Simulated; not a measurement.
# Ga3As2N: from a guess to a relaxed structure, part 2 of 3

Where does this trial cell of Ga3As2N go when cell and atoms are let free?

DFT PBE, scalar-relativistic, plane waves, PAW.

## 3. A loose first relaxation

File input.yaml:

```yaml
crystal:
  lattice:
    - [3.77007884, 0.0, 0.0]
    - [-1.88503942, 3.26498405, 0.0]
    - [0.0, 0.0, 9.23476944]
  atoms:
    - { symbol: Ga, position: [0.0, 0.0, 0.5] }
    - { symbol: Ga, position: [0.33333333, 0.66666667, 0.16666667] }
    - { symbol: Ga, position: [0.66666667, 0.33333333, 0.83333333] }
    - { symbol: As, position: [0.33333333, 0.66666667, 0.66666667] }
    - { symbol: As, position: [0.66666667, 0.33333333, 0.33333333] }
    - { symbol: "N", position: [0.0, 0.0, 0.0] }
basis:
  ecutwfc: 420
kpoints:
  mp_grid: { grid: [6, 6, 2] }
hamiltonian:
  xc: pbe
scf:
  occupations: { method: gaussian, width: 0.1 }
  lower_state_search: "off"
output:
  forces: true
  stress: true
  eigenvalues: true
relax:
  adjacent_minimum: "off"
  f_tol: 0.04
  max_steps: 70
  cell: { stress_tol: 0.4 }
```

The run is started by

```console
> dft run input.yaml --threads 1 --pin off --max-ram 2560MiB --backend cpu --events-out ev --progress --plain --runs-dir out
```

The program printed:

```text
Warning: RAYON_NUM_THREADS=1 ignored (pool sized by the plan → 1); use --threads N
Engine: dft, aarch64-unknown-linux-gnu
Pseudopotentials: kind: paw
Pseudopotential: Ga, paw, valence charge 13, recommended cutoff 420 eV (normal), Ga.paw
Pseudopotential: As, paw, valence charge 15, recommended cutoff 420 eV (normal), As.paw
Pseudopotential: N, paw, valence charge 5, recommended cutoff 420 eV (normal), N.paw
Functional definition: PBE
  parameter kappa = 0.804
  parameter beta = 0.06672455060314922
  exchange = pbe_x(kappa = kappa, mu = beta*pi^2/3)
  correlation = pbe_c(beta = beta)
Crystal: 6 atoms, lattice volume = 113.673 Å³
Basis set: ecut = 420 eV, 2227 PW (Γ), exchange–correlation on 54×54×128 points (8 copies of the dense FFT grid, shifted against one another)
Bands: 45, of which v1, the nominal top of the filled ones, is band 37 counted from 1 (36 counted from 0)
Symmetry: 12 space group operations
Space group: P-3m1 (ITA 164), of the structure as read, at distance tolerance 4.8e-5 Å
k-points: 14 of 72
Non-local potential: Ga, projectors of the file, l = 0: 2, l = 1: 2, l = 2: 3, l = 3: 1
Non-local potential: As, projectors of the file, l = 0: 2, l = 1: 2, l = 2: 3, l = 3: 1
Non-local potential: N, projectors of the file, l = 0: 2, l = 1: 2, l = 2: 1
PAW form: soft (Blöchl's): semilocal exchange-correlation on the pseudo side does not see the compensation charge
PAW one-centre angular grid: Ga, 590 points (default); XC on 64 Gauss nodes
PAW one-centre angular grid: As, 590 points (default); XC on 64 Gauss nodes
PAW one-centre angular grid: N, 110 points (default); XC on 64 Gauss nodes
Initial density: superposition of atomic densities (neutral atoms: chi_scale 0, normalization atom), corrected by the library's trained network
Initial wavefunctions: pseudopotential atomic-orbital guess
Functional: x = pbe(κ = 0.804, μ = 0.2195149727645171), c = pbe(β = 0.06672455060314922)
SCF iter   1: F=—  HF=-21442.520699 eV  |F-HF|=—  |Δ(HF+E_count)|=         —  Δρ=4.70e-3  dr2=3.44e-2  ethr=1.77e-3  ⟨swp⟩=5.6  Hψ=2275  notcnv=0  defer=2
preconditioner: auto → Kerker (q_TF=auto, 2.540 Å⁻¹)  [metal: Δε(μ)=0.127 eV  Ē_g=13.973 eV  σ=0.100 eV  W_gap=0.49  n_scr=36 (ndim 8)  ℏωp=25.6 eV  f_vac=0.002  D(μ)=2.00/eV (n_scr^D=4)]
SCF iter   2: F=—  HF=-21442.514782 eV  |F-HF|=—  |Δ(HF+E_count)|=   5.92e-3  Δρ=2.68e-3  dr2=1.06e-2  ethr=4.65e-5  ⟨swp⟩=1.0  Hψ=742  notcnv=0  defer=3
preconditioner: auto → Resta (q_TF=auto, 2.540 Å⁻¹)  ε∞=4.4  [insulator: Δε(μ)=0.135 eV  Ē_g=13.952 eV  σ=0.100 eV  W_gap=0.54  n_scr=36 (ndim 8)  ℏωp=25.6 eV  f_vac=0.002  D(μ)=2.04/eV (n_scr^D=4)  ε∞_Penn≈4.4]
SCF iter   3: F=—  HF=-21442.513641 eV  |F-HF|=—  |Δ(HF+E_count)|=   1.14e-3  Δρ=1.02e-3  dr2=9.64e-4  ethr=1.44e-5  ⟨swp⟩=2.0  Hψ=972  notcnv=0  defer=3
SCF iter   4: F=—  HF=-21442.512680 eV  |F-HF|=—  |Δ(HF+E_count)|=   9.61e-4  Δρ=3.45e-4  dr2=2.03e-4  ethr=1.30e-6  ⟨swp⟩=2.0  Hψ=950  notcnv=0  defer=3
SCF iter   5: F=—  HF=-21442.512658 eV  |F-HF|=—  |Δ(HF+E_count)|=   2.21e-5  Δρ=1.17e-4  dr2=1.34e-5  ethr=2.74e-7  ⟨swp⟩=2.0  Hψ=1107  notcnv=0  defer=3
SCF iter   6: F=—  HF=-21442.512642 eV  |F-HF|=—  |Δ(HF+E_count)|=   1.60e-5  Δρ=4.75e-5  dr2=1.73e-6  ethr=1.81e-8  ⟨swp⟩=2.0  Hψ=1123  notcnv=0  defer=3
SCF iter   7: F=—  HF=-21442.512642 eV  |F-HF|=—  |Δ(HF+E_count)|=   4.14e-7  Δρ=2.31e-5  dr2=4.57e-7  ethr=2.34e-9  ⟨swp⟩=2.0  Hψ=1055  notcnv=0  defer=3
SCF iter   8: F=-21442.512642 eV  HF=-21442.512642 eV  |F-HF|=4.39e-8  |Δ(HF+E_count)|=   9.27e-9  Δρ=4.89e-6  dr2=2.03e-8  ethr=1.35e-10  ⟨swp⟩=7.4  Hψ=3077  notcnv=0
SCF 1 converged in 8 iterations: F = -21442.512642 eV  dr2 = 2.03e-8
relax step   1: F+E_penalty+E_count = -21442.51264150 eV  Δ(F+E_penalty+E_count) = +0.000e0 eV  max|allowed force component| = 2.043e0 eV/Å  Δτ_max = 0.0000 Å  P = -7.247 GPa  Ω = 113.673 Å³  (8 SCF iters, dr2 threshold 1.00e-7 eV, accepted)
Crystal: 6 atoms, lattice volume = 106.622 Å³
Basis set: ecut = 420 eV, 2095 PW (Γ), exchange–correlation on 54×54×128 points (8 copies of the dense FFT grid, shifted against one another)
Initial density: handed on by an earlier stage of this run
Initial wavefunctions: those handed on with the density
iter 1 solved again at ethr=3.39e-4 eV; its pass at ethr=3.10e-3 eV (dr2=2.51e-1 eV) is discarded
SCF iter   1: F=—  HF=-21443.587080 eV  |F-HF|=—  |Δ(HF+E_count)|=         —  Δρ=2.04e-2  dr2=2.51e-1  ethr=3.39e-4  ⟨swp⟩=1.5  Hψ=2835  notcnv=0
preconditioner: auto → Resta (q_TF=auto, 2.567 Å⁻¹)  ε∞=4.4  [insulator: Δε(μ)=0.149 eV  Ē_g=14.324 eV  σ=0.100 eV  W_gap=0.61  n_scr=36 (ndim 8)  ℏωp=26.4 eV  f_vac=0.000  D(μ)=0.71/eV (n_scr^D=2)  ε∞_Penn≈4.4]
SCF iter   2: F=—  HF=-21443.544250 eV  |F-HF|=—  |Δ(HF+E_count)|=   4.28e-2  Δρ=9.64e-3  dr2=6.06e-2  ethr=3.39e-4  ⟨swp⟩=2.0  Hψ=767  notcnv=0
SCF iter   3: F=—  HF=-21443.536900 eV  |F-HF|=—  |Δ(HF+E_count)|=   7.35e-3  Δρ=1.40e-3  dr2=1.63e-3  ethr=8.19e-5  ⟨swp⟩=2.0  Hψ=1113  notcnv=0
SCF iter   4: F=—  HF=-21443.535889 eV  |F-HF|=—  |Δ(HF+E_count)|=   1.01e-3  Δρ=6.44e-4  dr2=3.75e-4  ethr=2.20e-6  ⟨swp⟩=2.1  Hψ=957  notcnv=0
SCF iter   5: F=—  HF=-21443.535994 eV  |F-HF|=—  |Δ(HF+E_count)|=   1.05e-4  Δρ=1.39e-4  dr2=2.50e-5  ethr=5.07e-7  ⟨swp⟩=2.0  Hψ=962  notcnv=0
SCF iter   6: F=—  HF=-21443.536000 eV  |F-HF|=—  |Δ(HF+E_count)|=   6.66e-6  Δρ=3.98e-5  dr2=1.74e-6  ethr=3.38e-8  ⟨swp⟩=2.8  Hψ=1094  notcnv=0
SCF iter   7: F=-21443.536002 eV  HF=-21443.536002 eV  |F-HF|=4.05e-7  |Δ(HF+E_count)|=   1.63e-6  Δρ=1.13e-5  dr2=1.72e-7  ethr=8.11e-10  ⟨swp⟩=6.1  Hψ=2793  notcnv=0
SCF 2 converged in 7 iterations: F = -21443.536002 eV  dr2 = 1.72e-7
relax step   2: F+E_penalty+E_count = -21443.53600153 eV  Δ(F+E_penalty+E_count) = -1.023e0 eV  max|allowed force component| = 1.305e0 eV/Å  Δτ_max = 0.1982 Å  P = -6.268 GPa  Ω = 106.622 Å³  energy of the carried Pulay correction = +5.407e-3 eV  (7 SCF iters, dr2 threshold 6.00e-7 eV, accepted)
Crystal: 6 atoms, lattice volume = 95.953 Å³
Basis set: ecut = 420 eV, 1849 PW (Γ), exchange–correlation on 54×54×128 points (8 copies of the dense FFT grid, shifted against one another)
iter 1 solved again at ethr=4.27e-4 eV; its pass at ethr=3.10e-3 eV (dr2=3.16e-1 eV) is discarded
SCF iter   1: F=—  HF=-21444.136950 eV  |F-HF|=—  |Δ(HF+E_count)|=         —  Δρ=2.21e-2  dr2=3.15e-1  ethr=4.27e-4  ⟨swp⟩=1.4  Hψ=3200  notcnv=0
preconditioner: auto → Resta (q_TF=auto, 2.613 Å⁻¹)  ε∞=4.5  [insulator: Δε(μ)=0.113 eV  Ē_g=14.836 eV  σ=0.100 eV  W_gap=0.57  n_scr=36 (ndim 8)  ℏωp=27.9 eV  f_vac=0.000  D(μ)=2.06/eV (n_scr^D=4)  ε∞_Penn≈4.5]
SCF iter   2: F=—  HF=-21444.075296 eV  |F-HF|=—  |Δ(HF+E_count)|=   6.17e-2  Δρ=1.04e-2  dr2=5.55e-2  ethr=4.26e-4  ⟨swp⟩=2.3  Hψ=798  notcnv=0
preconditioner: auto → Kerker (q_TF=auto, 2.613 Å⁻¹)  [metal: Δε(μ)=0.066 eV  Ē_g=14.766 eV  σ=0.100 eV  W_gap=0.33  n_scr=36 (ndim 8)  ℏωp=27.9 eV  f_vac=0.000  D(μ)=2.65/eV (n_scr^D=24)]
SCF iter   3: F=—  HF=-21444.067580 eV  |F-HF|=—  |Δ(HF+E_count)|=   7.72e-3  Δρ=1.93e-3  dr2=4.95e-3  ethr=7.50e-5  ⟨swp⟩=2.1  Hψ=1119  notcnv=0
SCF iter   4: F=—  HF=-21444.066988 eV  |F-HF|=—  |Δ(HF+E_count)|=   5.92e-4  Δρ=1.04e-3  dr2=1.78e-3  ethr=6.69e-6  ⟨swp⟩=2.0  Hψ=842  notcnv=0
SCF iter   5: F=—  HF=-21444.066991 eV  |F-HF|=—  |Δ(HF+E_count)|=   3.43e-6  Δρ=4.95e-4  dr2=3.02e-4  ethr=2.40e-6  ⟨swp⟩=1.7  Hψ=748  notcnv=0
SCF iter   6: F=—  HF=-21444.067024 eV  |F-HF|=—  |Δ(HF+E_count)|=   3.28e-5  Δρ=1.55e-4  dr2=2.05e-5  ethr=4.07e-7  ⟨swp⟩=2.0  Hψ=860  notcnv=0
SCF iter   7: F=—  HF=-21444.067024 eV  |F-HF|=—  |Δ(HF+E_count)|=   3.38e-7  Δρ=5.44e-5  dr2=3.09e-6  ethr=2.77e-8  ⟨swp⟩=2.0  Hψ=992  notcnv=0
SCF iter   8: F=-21444.067023 eV  HF=-21444.067023 eV  |F-HF|=1.07e-7  |Δ(HF+E_count)|=   5.56e-7  Δρ=1.45e-5  dr2=3.10e-7  ethr=8.11e-10  ⟨swp⟩=7.4  Hψ=3044  notcnv=0
SCF 3 converged in 8 iterations: F = -21444.067023 eV  dr2 = 3.10e-7
relax step   3: F+E_penalty+E_count = -21444.06702311 eV  Δ(F+E_penalty+E_count) = -5.310e-1 eV  max|allowed force component| = 1.959e-1 eV/Å  Δτ_max = 0.1975 Å  P = +1.505 GPa  Ω = 95.953 Å³  energy of the carried Pulay correction = +1.428e-2 eV  (8 SCF iters, dr2 threshold 6.00e-7 eV, accepted)
[... 12 lines left out ...]
relax step   4: F+E_penalty+E_count = -21444.21973800 eV  Δ(F+E_penalty+E_count) = -1.527e-1 eV  max|allowed force component| = 5.638e-2 eV/Å  Δτ_max = 0.0444 Å  P = -0.468 GPa  Ω = 97.634 Å³  energy of the carried Pulay correction = +1.282e-2 eV  (7 SCF iters, dr2 threshold 6.00e-7 eV, accepted)
[... 12 lines left out ...]
relax step   5: F+E_penalty+E_count = -21444.21927441 eV  Δ(F+E_penalty+E_count) = +4.636e-4 eV  max|allowed force component| = 1.972e-1 eV/Å  Δτ_max = 0.0350 Å  P = +0.835 GPa  Ω = 96.203 Å³  energy of the carried Pulay correction = +1.406e-2 eV  (7 SCF iters, dr2 threshold 6.00e-7 eV, rejected (line search))
[... 15 lines left out ...]
relax step   6: F+E_penalty+E_count = -21444.26255346 eV  Δ(F+E_penalty+E_count) = -4.282e-2 eV  max|allowed force component| = 7.234e-2 eV/Å  Δτ_max = 0.0085 Å  P = -0.011 GPa  Ω = 97.077 Å³  energy of the carried Pulay correction = +1.330e-2 eV  (10 SCF iters, accepted)
[... 11 lines left out ...]
relax step   7: F+E_penalty+E_count = -21444.26303707 eV  Δ(F+E_penalty+E_count) = -4.836e-4 eV  max|allowed force component| = 7.593e-2 eV/Å  Δτ_max = 0.0142 Å  P = -0.108 GPa  Ω = 97.340 Å³  energy of the carried Pulay correction = +1.308e-2 eV  (6 SCF iters, dr2 threshold 5.46e-7 eV, accepted)
[... 11 lines left out ...]
relax step   8: F+E_penalty+E_count = -21444.26395327 eV  Δ(F+E_penalty+E_count) = -9.162e-4 eV  max|allowed force component| = 3.377e-3 eV/Å  Δτ_max = 0.0071 Å  P = +0.018 GPa  Ω = 97.135 Å³  energy of the carried Pulay correction = +1.325e-2 eV  (6 SCF iters, dr2 threshold 3.60e-7 eV, accepted)
Basis set: ecut = 420 eV, 1893 PW (Γ), exchange–correlation on 48×48×144 points (8 copies of the dense FFT grid, shifted against one another)
Initial wavefunctions: pseudopotential atomic-orbital guess (no wavefunctions were taken with the density)
iter 1 solved again at ethr=3.85e-8 eV; its pass at ethr=3.10e-3 eV (dr2=2.85e-5 eV) is discarded
SCF iter   1: F=—  HF=-21444.257913 eV  |F-HF|=—  |Δ(HF+E_count)|=         —  Δρ=4.73e-4  dr2=2.01e-5  ethr=3.85e-8  ⟨swp⟩=2.2  Hψ=3731  notcnv=0
preconditioner: auto → Resta (q_TF=auto, 2.607 Å⁻¹)  ε∞=4.6  [insulator: Δε(μ)=0.234 eV  Ē_g=14.626 eV  σ=0.100 eV  W_gap=0.61  n_scr=38 (ndim 8)  ℏωp=27.7 eV  f_vac=0.000  D(μ)=1.45/eV (n_scr^D=4)  ε∞_Penn≈4.6]
SCF iter   2: F=—  HF=-21444.258663 eV  |F-HF|=—  |Δ(HF+E_count)|=   7.50e-4  Δρ=2.92e-4  dr2=1.78e-5  ethr=2.72e-8  ⟨swp⟩=2.0  Hψ=1125  notcnv=0
SCF iter   3: F=—  HF=-21444.258902 eV  |F-HF|=—  |Δ(HF+E_count)|=   2.38e-4  Δρ=6.59e-5  dr2=5.71e-7  ethr=2.41e-8  ⟨swp⟩=2.0  Hψ=976  notcnv=0
SCF iter   4: F=—  HF=-21444.258921 eV  |F-HF|=—  |Δ(HF+E_count)|=   1.88e-5  Δρ=9.72e-6  dr2=3.80e-8  ethr=7.71e-10  ⟨swp⟩=2.0  Hψ=1004  notcnv=0
SCF iter   5: F=—  HF=-21444.258921 eV  |F-HF|=—  |Δ(HF+E_count)|=   3.14e-7  Δρ=3.01e-6  dr2=4.26e-9  ethr=5.14e-11  ⟨swp⟩=2.0  Hψ=1144  notcnv=0
SCF iter   6: F=-21444.258921 eV  HF=-21444.258921 eV  |F-HF|=1.20e-8  |Δ(HF+E_count)|=   4.42e-9  Δρ=1.78e-6  dr2=4.17e-10  ethr=5.19e-12  ⟨swp⟩=4.1  Hψ=2251  notcnv=0
SCF 9 converged in 6 iterations: F = -21444.258921 eV  dr2 = 4.17e-10
relax step   9: F+E_penalty+E_count = -21444.25892090 eV  Δ(F+E_penalty+E_count) = +5.032e-3 eV  max|allowed force component| = 3.330e-3 eV/Å  Δτ_max = 0.0000 Å  P = -0.038 GPa  Ω = 97.135 Å³  stress off target by 8.48e-2 GPa  SCF on the basis re-selected at this cell (its energy is not comparable with the rows above)  (6 SCF iters)
basis re-selected at this cell: Δ(F+E_penalty+E_count) = +5.032e-3 eV, ΔP = -0.055 GPa vs the last step (what re-selecting the basis moved, of the pressure what is left beyond the Pulay correction that the steps carried, after the strain that the cell walked since its last selection, with what the two solves' SCF thresholds leave and, on support functions, any second-order correction that the steps lacked; it is no measure of the basis error at this ecutwfc). The dense FFT grid was sized anew with the basis: this SCF ran on 24×24×72 points, the steps before it on 27×27×64, so part of this shift can come from that change (see relax.cell in the input reference). This SCF's stress stands 8.48e-2 GPa from its target on what of the cell is left free (relax.cell.stress_tol is 4.00e-1 GPa) and its largest allowed force component is 3.33e-3 eV/Å (relax.f_tol is 4.00e-2 eV/Å): within both
SCF converged after 6 iterations
Free energy (F): -21444.258921 eV
Harris-Foulkes:  -21444.258921 eV  (|F-HF|=1.20e-8)
Internal energy: -21444.251679 eV  (E = F + TS)
E sigma→0 (E₀):  -21444.255300 eV
Entropy (-TS):   -0.007242 eV (-1.207 meV/atom)
Fermi energy:    11.129130 eV
--- Per-component energies (eV) ---
  E_band       = -476.329715
  E_kinetic    = 677.072771
  E_local      = -8419.909884  (includes V_loc(G=0)·N_el)
  E_nonlocal   = -20.451356
  E_hartree    = 4241.054562
  E_xc         = -425.021429
  E_vxc        = -407.745339  (∫ρ·V_xc dr)
  E_paw        = -9762.856453  (= ΣΔE_a)
  E_vpaw       = -787.405755  (= ΣTr[D̂ρ^β])
  E_aug_tail   = -0.000175  (compensation charges beyond the density's cutoff)
  E_ewald      = -7734.139716
  E_smearing   = -0.007242  (= −TS)
  E_closure    = 0.000000  (closes the sum)
  Σ components = -21444.258921   (vs F -21444.258921, Δ=0.00e0)
--- Forces (eV/Å), atoms counted from 1 ---
  atom   1  Ga     0.00000000     0.00000000     0.00000000
  atom   2  Ga     0.00000000    -0.00000000    -0.00099442
  atom   3  Ga     0.00000000     0.00000000     0.00099442
  atom   4  As     0.00000000    -0.00000000     0.00333004
  atom   5  As     0.00000000     0.00000000    -0.00333004
  atom   6  N      0.00000000     0.00000000     0.00000000
  max |Σ_I F_I| component: 1.85e-17 eV/Å
--- Stress (GPa, compression-positive) ---
       -0.084752       0.000000      -0.000000
        0.000000      -0.084752       0.000000
       -0.000000       0.000000       0.056825
  P = ⅓ Tr σ = -0.0376 GPa (-0.376 kbar)
--- Band table (eV; the first three rows and the last of 14) ---
  k-point 0: bands = ["-24.5107", "-24.5107", "-24.5107", "-24.5107", "-24.4836", "-24.4836", "-24.4830", "-24.4830", "-24.4759", "-24.4752", "-4.4280", "-3.8736", "-3.8736", "-3.8660", "-3.8334", "-3.8334", "-3.7987", "-3.7846", "-3.7846", "-3.7234", "-3.7234", "-3.7086", "-3.7086", "-3.6745", "-3.6382", "-3.6382", "-2.2289", "-1.4423", "3.5192", "4.1496", "9.0765", "9.0765", "9.2100", "9.3096", "12.8003", "12.8003", "12.9365", "12.9365", "13.7741", "15.1161", "16.8797", "16.8797", "17.0646", "17.0646", "17.1312"]
  k-point 1: bands = ["-24.5107", "-24.5107", "-24.5107", "-24.5107", "-24.4836", "-24.4836", "-24.4830", "-24.4830", "-24.4759", "-24.4752", "-4.4178", "-3.8738", "-3.8738", "-3.8678", "-3.8334", "-3.8334", "-3.7887", "-3.7842", "-3.7842", "-3.7236", "-3.7236", "-3.7087", "-3.7087", "-3.6799", "-3.6381", "-3.6381", "-2.4072", "-1.1578", "2.5676", "5.9980", "6.9292", "9.0763", "9.0763", "10.9849", "12.7687", "12.7687", "12.8482", "12.9800", "12.9800", "15.9561", "16.3289", "16.3289", "17.2306", "18.1080", "18.1653"]
  k-point 2: bands = ["-24.5108", "-24.5108", "-24.5085", "-24.5085", "-24.4845", "-24.4840", "-24.4838", "-24.4832", "-24.4747", "-24.4740", "-4.4174", "-3.8701", "-3.8634", "-3.8235", "-3.8223", "-3.8033", "-3.8018", "-3.7746", "-3.7731", "-3.7404", "-3.7199", "-3.6917", "-3.6765", "-3.6588", "-3.6375", "-3.5582", "-1.7933", "-0.9943", "3.8498", "4.5331", "7.0359", "8.7351", "9.3618", "9.5358", "10.4501", "11.5298", "11.7975", "12.5823", "13.2909", "15.0703", "15.1375", "16.5584", "16.6857", "17.2878", "18.0667"]
  k-point 13: bands = ["-24.5062", "-24.5060", "-24.5058", "-24.5058", "-24.4864", "-24.4859", "-24.4859", "-24.4854", "-24.4703", "-24.4703", "-4.4971", "-3.8876", "-3.8876", "-3.8196", "-3.8196", "-3.8176", "-3.7843", "-3.7571", "-3.7571", "-3.7453", "-3.7245", "-3.7245", "-3.6483", "-3.6483", "-3.6173", "-2.0020", "1.1452", "1.1452", "4.3298", "4.3298", "4.7315", "6.8931", "6.8931", "7.1023", "7.4718", "8.1261", "8.1261", "12.1517", "12.4041", "12.4041", "13.9441", "14.7802", "14.7802", "17.0584", "17.0584"]
--- Relaxed structure (8 steps of the walk, 7 accepted, 1 SCFs on fresh bases) ---
  F+E_penalty+E_count = -21444.25892090 eV   max|allowed force component| = 3.330e-3 eV/Å   (the final SCF, on the basis selected at the relaxed cell)
  cell:  # Å, volume = 97.1354 Å³
    - [3.401643851240758, -3.197646514363263e-33, -2.3237534928323186e-17]
    - [-1.700821925620379, 2.945909989801631, 1.1618767464161593e-17]
    - [-5.69201034022638e-17, 2.156260348681908e-32, 9.69324398373555]
  atoms:
    - { symbol: Ga, position: [-1.5407439555097887e-33, 4.874655074932607e-35, 0.5] }
    - { symbol: Ga, position: [0.3333333333333333, 0.6666666666666666, 0.12113929277603051] }
    - { symbol: Ga, position: [0.6666666666666666, 0.3333333333333333, 0.8788607072239696] }
    - { symbol: As, position: [0.3333333333333333, 0.6666666666666666, 0.6785347670800942] }
    - { symbol: As, position: [0.6666666666666666, 0.3333333333333333, 0.32146523291990575] }
    - { symbol: N, position: [7.069358584796756e-34, -5.693924835425472e-35, 1.8784697195177713e-19] }
```

Run time: 50 s. Hardware: 1 thread of Arm Neoverse V2, shared host; peak memory 0.41 GiB.

The steps of the relaxation:

| step | E - E(step 1) (eV/cell) | largest force component (eV/Å) | pressure (GPa) | volume (Å³) |
| --- | --- | --- | --- | --- |
| 1 | 0.0000 | 2.0425 | -7.25 | 113.67 |
| 2 | -1.0234 | 1.3054 | -6.27 | 106.62 |
| 3 | -1.5544 | 0.1959 | 1.50 | 95.95 |
| 4 | -1.7071 | 0.0564 | -0.47 | 97.63 |
| 5 | -1.7066 | 0.1972 | 0.83 | 96.20 |
| 6 | -1.7499 | 0.0723 | -0.01 | 97.08 |
| 7 | -1.7504 | 0.0759 | -0.11 | 97.34 |
| 8 | -1.7513 | 0.0034 | 0.02 | 97.14 |
| 9 | -1.7463 | 0.0033 | -0.04 | 97.14 |

Step 1 is the start. Step 9 repeats the geometry before it on a plane-wave basis chosen anew for that cell, so its energy need not be comparable with the rows above. Step 5 was tried and not accepted.

|  | before | after | change |
| --- | --- | --- | --- |
| a (Å) | 3.770 | 3.402 | -9.8 % |
| b (Å) | 3.770 | 3.402 | -9.8 % |
| c (Å) | 9.235 | 9.693 | +5.0 % |
| volume (Å³/atom) | 18.95 | 16.19 | -14.5 % |
| shortest distance (Å) | 2.666 | 2.288 | -14.2 % |
| space group (0.01 Å) | P-3m1 | P-3m1 | same |

Forces and stress were held to the start's 12 operations: a distortion of lower symmetry was not tested.

[end of part 2 of 3]
